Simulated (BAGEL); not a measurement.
# C2HBF (SMILES [C]#CBF): UHF/6-31G(d) (density fitting with qzvpp-jkfit, spherical functions)

Aim: the vertical doublet–quartet gap of C2HBF at UHF/6-31G* (density fitting with qzvpp-jkfit, spherical functions), from 2 runs. 

Program for the calculation: BAGEL 1.2.2.

4 further runs of the same task are left out: 1 that didn't finish, 3 set aside as unsound or not needed.

**1. Starting point**

C2HBF: 5 atoms, total charge 0, spin state doublet. SMILES: `[C]#CBF`. The coordinates come from a GFN2-xTB relaxation.

Bond lengths: C1–C2 1.204 Å, C2–B3 1.516 Å, B3–F4 1.306 Å, B3–H5 1.173 Å. Angles: C1–C2–B3 174.9°, C2–B3–F4 119.8°, C2–B3–H5 120.8°, F4–B3–H5 119.4°.

**2. The energy at UHF/6-31G(d) (density fitting with qzvpp-jkfit, spherical functions)**

calc.json reads:

```json
{ "bagel": [

{
  "title": "molecule",
  "basis": "6-31gs.json",
  "df_basis": "qzvpp-jkfit",
  "angstrom": "true",
  "geometry": [
    { "atom": "C", "xyz": [       1.058500,      -1.069460,       1.493050 ] },
    { "atom": "C", "xyz": [       0.496030,      -0.402700,       0.663670 ] },
    { "atom": "B", "xyz": [      -0.283370,       0.325850,      -0.413980 ] },
    { "atom": "F", "xyz": [      -1.174790,      -0.318040,      -1.118520 ] },
    { "atom": "H", "xyz": [      -0.096370,       1.464350,      -0.624220 ] }
  ]
},

{ "title": "uhf", "nopen": 1 },

{ "title": "print", "file": "orbitals.molden", "orbitals": "true" }

]}
```

The basis set 6-31G* is read from a file made from the Basis Set Exchange's data (not shown).

On the command line:

```bash
BAGEL_NUM_THREADS=1 BAGEL calc.json > calc.out
```

What it wrote:

```text
* using 1 threads per process

  ===============================================================
  ===============================================================

  *** Geometry ***

  { "atom" : "C", "xyz" : [      2.000275,     -2.020987,      2.821456 ] },
  { "atom" : "C", "xyz" : [      0.937361,     -0.760993,      1.254155 ] },
  { "atom" : "B", "xyz" : [     -0.535492,      0.615767,     -0.782309 ] },
  { "atom" : "F", "xyz" : [     -2.220031,     -0.601008,     -2.113696 ] },
  { "atom" : "H", "xyz" : [     -0.182113,      2.767220,     -1.179605 ] },

  Number of auxiliary basis functions:      320

  Since a DF basis is specified, we compute 2- and 3-index integrals:
    o Being stored without compression. Storage requirement is 0.009 GB

  Number of basis functions:       58
  Number of electrons      :       27

    * METHOD: MOLECULE                             0.08

  *** Open-shell HF ***

  === Nuclear Repulsion ===
    76.9283975934

      * DIIS with orbital gradients will be used.

  === UHF iteration (6-31gs.json) ===
      0       -200.16289759          0.04340706           0.03
      1       -200.28089394          0.02598299           0.03
      2       -200.31653843          0.01525348           0.03
      3       -200.33205132          0.00343355           0.03
      4       -200.33669744          0.00149587           0.03
      5       -200.33853427          0.00096756           0.03
      6       -200.34062634          0.00080687           0.03
      7       -200.34180911          0.00076061           0.03
      8       -200.34316137          0.00074198           0.03
      9       -200.34581220          0.00067715           0.03
     10       -200.34955092          0.00082610           0.03
     11       -200.34692190          0.00080910           0.03
     12       -200.34942542          0.00028189           0.03
     13       -200.34957824          0.00017360           0.03
     14       -200.34966169          0.00006050           0.03
     15       -200.34965135          0.00004015           0.03
     16       -200.34966525          0.00003349           0.03
     17       -200.34966585          0.00000693           0.03
     18       -200.34966626          0.00000198           0.03
     19       -200.34966629          0.00000125           0.03
     20       -200.34966630          0.00000078           0.03
     21       -200.34966630          0.00000044           0.03
     22       -200.34966630          0.00000027           0.03
     23       -200.34966630          0.00000017           0.03
     24       -200.34966630          0.00000013           0.03
     25       -200.34966630          0.00000008           0.03
     26       -200.34966630          0.00000005           0.03
     27       -200.34966630          0.00000003           0.03
     28       -200.34966630          0.00000002           0.03
     29       -200.34966630          0.00000001           0.03
     30       -200.34966630          0.00000001           0.03
    * SCF iteration converged.

    * S^2 (UHF) is 1.1713

    * Permanent dipole moment:
           (   -0.248000,    -0.116297,    -0.218466) a.u.

    * METHOD: UHF                                  0.99

    * METHOD: PRINT                                0.01

  ===============================================================
```

Run time: 1.2 s. Hardware: 1 thread of Arm Neoverse V1, shared host; peak memory 0.083 GiB.

**3. The quartet**

input.json reads:

```json
{ "bagel": [

{
  "title": "molecule",
  "basis": "6-31gs.json",
  "df_basis": "qzvpp-jkfit",
  "angstrom": true,
  "geometry": [
    { "atom": "C", "xyz": [    1.058500,   -1.069460,    1.493050 ] },
    { "atom": "C", "xyz": [    0.496030,   -0.402700,    0.663670 ] },
    { "atom": "B", "xyz": [   -0.283370,    0.325850,   -0.413980 ] },
    { "atom": "F", "xyz": [   -1.174790,   -0.318040,   -1.118520 ] },
    { "atom": "H", "xyz": [   -0.096370,    1.464350,   -0.624220 ] }
  ]
},
{
  "title": "uhf",
  "nopen": 3
},
{
  "title": "print",
  "file": "orbitals.molden",
  "orbitals": true
}

]}
```

The basis set 6-31G* is read from a file made from the Basis Set Exchange's data (not shown).

On the command line:

```bash
BAGEL_NUM_THREADS=1 BAGEL input.json > input.out
```

What it wrote:

```text
* using 1 threads per process

  ===============================================================
  ===============================================================

  *** Geometry ***

  { "atom" : "C", "xyz" : [      2.000275,     -2.020987,      2.821456 ] },
  { "atom" : "C", "xyz" : [      0.937361,     -0.760993,      1.254155 ] },
  { "atom" : "B", "xyz" : [     -0.535492,      0.615767,     -0.782309 ] },
  { "atom" : "F", "xyz" : [     -2.220031,     -0.601008,     -2.113696 ] },
  { "atom" : "H", "xyz" : [     -0.182113,      2.767220,     -1.179605 ] },

  Number of auxiliary basis functions:      320

  Since a DF basis is specified, we compute 2- and 3-index integrals:
    o Being stored without compression. Storage requirement is 0.009 GB

  Number of basis functions:       58
  Number of electrons      :       27

    * METHOD: MOLECULE                             0.09

  *** Open-shell HF ***

  === Nuclear Repulsion ===
    76.9283975934

      * DIIS with orbital gradients will be used.

  === UHF iteration (6-31gs.json) ===
      0       -200.01529991          0.04032831           0.03
      1       -200.12955505          0.02520026           0.03
      2       -200.17387106          0.01525555           0.03
      3       -200.19354643          0.00439166           0.03
      4       -200.20323728          0.00238293           0.03
      5       -200.20433040          0.00133464           0.03
      6       -200.20534806          0.00065324           0.03
      7       -200.20565798          0.00035290           0.03
      8       -200.20575158          0.00014811           0.03
      9       -200.20576533          0.00004775           0.03
     10       -200.20576738          0.00002977           0.03
     11       -200.20576812          0.00001957           0.03
     12       -200.20576863          0.00001055           0.03
     13       -200.20576874          0.00000714           0.03
     14       -200.20576878          0.00000682           0.03
     15       -200.20576879          0.00000690           0.03
     16       -200.20576874          0.00000627           0.03
     17       -200.20576872          0.00000582           0.03
     18       -200.20576868          0.00000507           0.03
     19       -200.20576864          0.00000289           0.03
     20       -200.20576862          0.00000130           0.03
     21       -200.20576863          0.00000073           0.03
     22       -200.20576863          0.00000044           0.03
     23       -200.20576863          0.00000029           0.03
     24       -200.20576863          0.00000022           0.03
     25       -200.20576863          0.00000019           0.03
     26       -200.20576863          0.00000016           0.03
     27       -200.20576863          0.00000016           0.03
     28       -200.20576863          0.00000014           0.03
     29       -200.20576863          0.00000013           0.03
     30       -200.20576863          0.00000010           0.03
     31       -200.20576863          0.00000007           0.03
     32       -200.20576863          0.00000005           0.03
     33       -200.20576863          0.00000003           0.03
     34       -200.20576863          0.00000002           0.03
     35       -200.20576863          0.00000002           0.03
     36       -200.20576863          0.00000001           0.03
     37       -200.20576863          0.00000001           0.03
     38       -200.20576863          0.00000001           0.03
     39       -200.20576863          0.00000001           0.03
    * SCF iteration converged.

    * S^2 (UHF) is 3.7873

    * Permanent dipole moment:
           (   -0.698261,     0.294050,    -0.837770) a.u.

    * METHOD: UHF                                  1.25

    * METHOD: PRINT                                0.01

  ===============================================================
```

Wall time 1.5 s (1 thread of Arm Neoverse V1, shared host); peak memory 0.084 GiB.

**4. Results**

At UHF/6-31G* (density fitting with qzvpp-jkfit, spherical functions):

| quantity | value |
| --- | --- |
| doublet: total energy | -200.34967 Eh |
| doublet: dipole moment | 0.89 D |
| doublet: ⟨S²⟩ | 1.171 |
| quartet: total energy | -200.20577 Eh |
| quartet: dipole moment | 2.87 D |
| quartet: ⟨S²⟩ | 3.787 |
| vertical energy of the quartet above the doublet | 3.916 eV |

At this shape the quartet lies 3.92 eV (378 kJ/mol) above the doublet. ⟨S²⟩ (doublet) is 1.17 where a pure doublet has 0.75: the reference is spin-contaminated.
